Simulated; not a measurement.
CH₆BBrSi, SMILES C[SiH2]BBr: an atomisation energy, run with an electronic-structure code, Python API.

`tae.py`
```python
"""Energy to split CH6BBrSi into its atoms."""

from collections import Counter

import dft


def energy(molecule, charge=0, unpaired=0):
    calc = (
        molecule.calculation()
        .basis(gaussian="6-31G*")
        .functional("r2SCAN")
    )
    if charge:
        calc = calc.charge(charge)
    if unpaired:
        calc = calc.spin("collinear", total=unpaired)
    return calc.run().report["free_energy_ev"]

GEOMETRY = """
C    -1.13380    0.77790   -0.07260
Si    0.05760   -0.31170    0.72560
B     1.49850   -0.63630   -0.50920
Br    1.25590   -1.47770   -2.27400
H    -0.69150    1.77690   -0.36240
H    -2.02070    1.02810    0.61570
H    -1.54570    0.34650   -1.00210
H    -0.54810   -1.56710    1.05890
H     0.57820    0.34110    1.99250
H     2.63280   -0.32880   -0.16930
"""


def main() -> None:
    ch6bbrsi = dft.Crystal.molecule()
    for line in GEOMETRY.strip().splitlines():
        symbol, *xyz = line.split()
        ch6bbrsi = ch6bbrsi.atom(symbol, [float(v) for v in xyz])

    # unpaired electrons of the ground-state atoms
    unpaired = {"C": 2, "Si": 2, "B": 1, "Br": 1, "H": 1}
    counts = Counter(site.symbol for site in ch6bbrsi.cartesian_sites)
    atom_energy = {s: energy(dft.Crystal.molecule().atom(s, (0, 0, 0)), 0, unpaired[s]) for s in counts}
    whole = energy(ch6bbrsi, 0, 0)
    for s, e in atom_energy.items():
        print(f"{s:2s} x{counts[s]}  {e:14.5f} eV")
    print(f"CH6BBrSi: {whole:.5f} eV")
    split = sum(counts[s] * e for s, e in atom_energy.items()) - whole
    print(f"atomisation energy (no zero-point term): {split:.3f} eV, {split / sum(counts.values()):.3f} eV an atom")


if __name__ == "__main__":
    main()
```

What does it cost to take this molecule apart into atoms?

34.206 eV from the electronic energies, without the zero-point term.

The output:

```console
$ python tae.py
C  x1     -1029.12978 eV
Si x1     -7872.84156 eV
B  x1      -670.13826 eV
Br x1    -70036.24810 eV
H  x6       -13.55744 eV
CH6BBrSi: -79723.90816 eV
atomisation energy (no zero-point term): 34.206 eV, 3.421 eV an atom
```

Total energies depend on the basis set; only differences at equal settings carry meaning. The geometry is a force-field or estimated start, not a minimum of this method, and the basis set is short of its limit. All parts are taken at fixed geometry, without zero-point energy. The spin-orbit lowering of heavy atoms is left out. Run time: 10 s on 1 thread of Arm Neoverse V2, on a shared host, peak memory 0.21 GiB.
